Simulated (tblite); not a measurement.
**C3H3CuO3 (Cu(CO)(OAc)): GFN2-xTB**

We compute a geometry optimisation of C3H3CuO3 (Cu(CO)(OAc)). 

The results are computed with tblite 0.8.0.

9 further runs of the same task are left out: 3 that didn't finish, 6 set aside as unsound or not needed.

### Step 1. The system as given

C3H3CuO3 has 10 atoms, charge 0, and is taken as a singlet. As SMILES, `CC(=O)[O][Cu]<-[C-]#[O+]`. Geometry: embedded from SMILES. This is one conformer, not always the lowest. The run starts from this shape.

Bond lengths: C1–C2 1.482 Å, C2–O3 1.277 Å, C2–O4 1.383 Å, O4–Cu5 1.959 Å, C6–O7 1.134 Å, C1–H8 1.119 Å, C1–H9 1.108 Å, C1–H10 1.122 Å. Angles: C1–C2–O3 119.8°, C1–C2–O4 123.9°, O3–C2–O4 116.3°, C2–O4–Cu5 133.8°, C2–C1–H8 108.8°, C2–C1–H9 113.9°, C2–C1–H10 109.8°, H8–C1–H9 106.7°, H8–C1–H10 107.6°, H9–C1–H10 109.8°.

### Step 2. A geometry optimisation at GFN2-xTB

File xtb_job.py:

```python
import json
import numpy as np
from tblite.interface import Calculator
from rdkit import Chem
from rdkit.Chem import AllChem
from scipy.optimize import minimize

mol = Chem.AddHs(Chem.MolFromSmiles('CC(=O)[O][Cu]<-[C-]#[O+]'))
AllChem.EmbedMolecule(mol, randomSeed=9742)
AllChem.MMFFOptimizeMolecule(mol, maxIters=200)
symbols = [a.GetSymbol() for a in mol.GetAtoms()]
numbers = np.array([a.GetAtomicNum() for a in mol.GetAtoms()])
positions = mol.GetConformer().GetPositions() / 0.5291772

tb = Calculator("GFN2-xTB", numbers, positions, charge=0, uhf=0)
tb.set("verbosity", 0)
last, frames, energies, grads = [None], [], [], []

def fun(x):
    tb.update(x.reshape(-1, 3))
    last[0] = tb.singlepoint(last[0])
    return float(last[0].get('energy')), last[0].get('gradient').ravel()

def show(x):
    e, g = fun(x)
    frames.append(x.reshape(-1, 3).tolist())
    energies.append(e)
    grads.append(g.reshape(-1, 3).tolist())
    print(f"{len(energies) - 1:4d} {e:16.9f} {np.abs(g).max():12.3e} {np.linalg.norm(g):12.3e}")

print("step      energy/Eh       max grad     grad norm")
show(positions.ravel())
opt = minimize(fun, positions.ravel(), jac=True, method="L-BFGS-B", callback=show, options={"gtol": 0.0001, "maxiter": 500})
print("converged:", opt.success, "-", opt.message)
fun(opt.x)
res = last[0]
final = opt.x.reshape(-1, 3)
print("final geometry (angstrom)")
for s, p in zip(symbols, final * 0.529177210903):
    print(f"{s:<2} {p[0]:12.6f} {p[1]:12.6f} {p[2]:12.6f}")
print(f"Total energy: {res.get('energy') * 27.211386:.8f} eV")
eps = np.atleast_2d(res.get("orbital-energies")) * 27.211386
occ = np.atleast_2d(res.get("orbital-occupations"))
filled = occ.sum(axis=0) if eps.shape[0] == 1 else occ[0]
homo = np.nonzero(filled > 0.5)[0].max()
print(f"HOMO {eps[0, homo]:.4f} eV")
if homo + 1 < eps.shape[1]:
    print(f"LUMO {eps[0, homo + 1]:.4f} eV, gap {eps[0, homo + 1] - eps[0, homo]:.4f} eV")
mu = res.get("dipole") * 2.541746
print(f"|mu|: {np.linalg.norm(mu):.4f} D, components " + " ".join(f"{c:.4f}" for c in mu))
q = res.get("charges")
print("Charges:", " ".join(f"{s}{i + 1}={c:+.4f}" for i, (s, c) in enumerate(zip(symbols, q))))
out = {k: np.asarray(res.get(k)).tolist() for k in ("energy", "gradient", "charges", "dipole", "orbital-energies", "orbital-occupations")}
out.update(symbols=symbols, positions=(positions * 0.529177210903).tolist(), final=final.tolist(), frames=frames, step_energies=energies, grads=grads, success=bool(opt.success))
json.dump(out, open("results.json", "w"))
```

Command:

```
$ python xtb_job.py
```

Log:

```text
[17:32:08] UFFTYPER: Unrecognized atom type: Cu6+1 (4)
step      energy/Eh       max grad     grad norm
   0    -23.958457718    9.689e-02    1.511e-01
   1    -23.970458567    3.538e-02    7.713e-02
   2    -23.974183819    3.385e-02    6.655e-02
   3    -23.977219653    3.363e-02    5.975e-02
   4    -23.984253453    3.566e-02    7.983e-02
   5    -23.999662517    4.542e-02    1.065e-01
   6    -24.014906162    6.289e-02    1.298e-01
   7    -24.024934220    3.787e-02    6.681e-02
   8    -24.034151040    2.639e-02    4.717e-02
   9    -24.037081054    1.293e-02    2.492e-02
  10    -24.039000127    2.104e-02    3.505e-02
  11    -24.041090575    2.875e-02    4.553e-02
  12    -24.043619923    3.193e-02    6.904e-02
  13    -24.044570109    1.626e-02    3.643e-02
  14    -24.045367836    6.192e-03    1.525e-02
  15    -24.045724142    6.851e-03    1.421e-02
  16    -24.046086771    5.563e-03    1.289e-02
  17    -24.046375713    1.545e-02    2.684e-02
  18    -24.046934656    8.245e-03    1.518e-02
  19    -24.047271587    5.838e-03    1.207e-02
  20    -24.047807804    5.870e-03    1.099e-02
  21    -24.048086810    6.280e-03    1.375e-02
  22    -24.048287275    4.054e-03    7.653e-03
  23    -24.048418691    8.353e-03    1.238e-02
  24    -24.048496865    4.837e-03    7.501e-03
  25    -24.048539440    4.318e-03    6.719e-03
  26    -24.048693449    3.086e-03    6.418e-03
  27    -24.048801715    3.840e-03    9.610e-03
  28    -24.048949065    3.281e-03    6.612e-03
  29    -24.049139641    3.219e-03    5.850e-03
  30    -24.049208974    1.195e-02    1.873e-02
  31    -24.049359475    4.353e-03    8.269e-03
  32    -24.049435553    2.758e-03    6.051e-03
  33    -24.049535108    3.257e-03    7.855e-03
  34    -24.049720598    6.883e-03    1.152e-02
  35    -24.049839870    6.005e-03    1.263e-02
  36    -24.049967639    2.065e-03    5.307e-03
  37    -24.050026474    6.409e-03    8.856e-03
  38    -24.050085962    3.876e-03    7.415e-03
  39    -24.050134371    2.047e-03    4.816e-03
  40    -24.050193488    2.468e-03    4.321e-03
  41    -24.050209220    9.555e-04    2.249e-03
  42    -24.050217697    6.939e-04    1.653e-03
  43    -24.050225170    5.375e-04    1.363e-03
  44    -24.050227921    1.208e-03    2.065e-03
  45    -24.050231161    4.355e-04    1.022e-03
  46    -24.050232740    3.129e-04    8.759e-04
  47    -24.050235968    6.012e-04    1.220e-03
  48    -24.050240800    5.494e-04    1.329e-03
  49    -24.050245200    9.486e-04    1.878e-03
  50    -24.050249933    4.550e-04    9.890e-04
  51    -24.050254344    6.405e-04    1.523e-03
  52    -24.050257114    1.726e-03    3.054e-03
  53    -24.050261444    1.029e-03    2.158e-03
  54    -24.050270195    7.044e-04    1.525e-03
  55    -24.050274906    7.380e-04    1.507e-03
  56    -24.050281419    5.345e-04    1.453e-03
  57    -24.050287187    1.366e-03    2.244e-03
  58    -24.050291047    7.200e-04    1.573e-03
  59    -24.050293506    3.347e-04    8.292e-04
  60    -24.050296036    3.143e-04    7.817e-04
  61    -24.050298417    5.966e-04    1.116e-03
  62    -24.050300291    8.150e-04    1.734e-03
  63    -24.050302372    4.362e-04    8.134e-04
  64    -24.050302840    2.418e-04    5.072e-04
  65    -24.050303393    2.558e-04    5.394e-04
  66    -24.050304161    5.172e-04    8.236e-04
  67    -24.050305128    4.360e-04    7.314e-04
  68    -24.050305855    6.516e-04    1.037e-03
  69    -24.050306243    1.805e-04    4.841e-04
  70    -24.050306395    8.791e-05    2.318e-04
converged: True - CONVERGENCE: NORM OF PROJECTED GRADIENT <= PGTOL
final geometry (angstrom)
C     -2.054507    -0.208698     0.015077
C     -0.577008    -0.060253     0.175163
O     -0.052212     1.042920     0.497250
O      0.211537    -1.027982    -0.017273
Cu     1.711890     0.174861     0.402373
C      3.435089     0.342372     0.570797
O      4.561115     0.447468     0.676173
H     -2.569598     0.429873     0.727338
H     -2.327176     0.108150    -0.990730
H     -2.339131    -1.248711     0.146063
Total energy: -654.44217064 eV
HOMO -10.9773 eV
LUMO -8.5613 eV, gap 2.4161 eV
|mu|: 0.1778 D, components -0.1484 0.0175 -0.0963
Charges: C1=-0.1365 C2=+0.3779 O3=-0.4255 O4=-0.4250 Cu5=+0.2888 C6=+0.1454 O7=-0.0509 H8=+0.0739 H9=+0.0794 H10=+0.0725
```

Wall time 0.84 s (1 thread of Intel Xeon Platinum 8559C (Emerald Rapids), shared host); peak memory 0.13 GiB.

The path in brief:

| step | energy from the first frame kept (eV) | largest force (eV/Å) |
| --- | --- | --- |
| 0 | 0.0000 | 5.3719 |
| 3 | -0.5105 | 1.8191 |
| 6 | -1.5360 | 4.3455 |
| 9 | -2.1395 | 0.7052 |
| 12 | -2.3174 | 2.3086 |
| 15 | -2.3746 | 0.3645 |
| 18 | -2.4076 | 0.4620 |
| 21 | -2.4389 | 0.3890 |
| 24 | -2.4501 | 0.2496 |
| 27 | -2.4584 | 0.2272 |
| 30 | -2.4695 | 0.6441 |
| 33 | -2.4783 | 0.1885 |
| 36 | -2.4901 | 0.1414 |
| 39 | -2.4946 | 0.1233 |
| 42 | -2.4969 | 0.0468 |
| 45 | -2.4973 | 0.0249 |
| 48 | -2.4975 | 0.0308 |
| 51 | -2.4979 | 0.0358 |
| 54 | -2.4983 | 0.0470 |
| 57 | -2.4988 | 0.0763 |
| 60 | -2.4990 | 0.0190 |
| 63 | -2.4992 | 0.0234 |
| 66 | -2.4993 | 0.0268 |
| 69 | -2.4993 | 0.0119 |
| 70 | -2.4993 | 0.0056 |

After the run. Bond lengths: C1–C2 1.494 Å, C2–O3 1.263 Å, C2–O4 1.263 Å, O3–Cu5 1.968 Å, O4–Cu5 1.968 Å, Cu5–C6 1.739 Å, C6–O7 1.136 Å, C1–H8 1.086 Å, C1–H9 1.089 Å, C1–H10 1.086 Å. Some angles: C1–C2–O3 121.7°, C1–C2–O4 121.7°, O3–C2–O4 116.6°, C2–O3–Cu5 88.6°, C2–O4–Cu5 88.6°, O3–Cu5–O4 66.2°, O3–Cu5–C6 147.2°, O4–Cu5–C6 146.6°, Cu5–C6–O7 179.7°, C2–C1–H8 109.9°.

### Step 3. What came out

Level: GFN2-xTB.

| quantity | value |
| --- | --- |
| total energy at the end | -24.05031 Eh |
| dipole moment | 0.18 D |
| HOMO energy | -10.98 eV |
| LUMO energy | -8.56 eV |
| HOMO–LUMO gap | 2.42 eV |

What this shows: At the final geometry: Bond lengths: C1–C2 1.494 Å, C2–O3 1.263 Å, C2–O4 1.263 Å, O3–Cu5 1.968 Å, O4–Cu5 1.968 Å, Cu5–C6 1.739 Å, C6–O7 1.136 Å, C1–H8 1.086 Å, C1–H9 1.089 Å, C1–H10 1.086 Å. Some angles: C1–C2–O3 121.7°, C1–C2–O4 121.7°, O3–C2–O4 116.6°, C2–O3–Cu5 88.6°, C2–O4–Cu5 88.6°, O3–Cu5–O4 66.2°, O3–Cu5–C6 147.2°, O4–Cu5–C6 146.6°, Cu5–C6–O7 179.7°, C2–C1–H8 109.9°. The optimisation took 70 steps and changed the energy by -2.499 eV. Bonds broke or formed on the way. Mulliken charges run from -0.43 on O3 to +0.38 on C2.
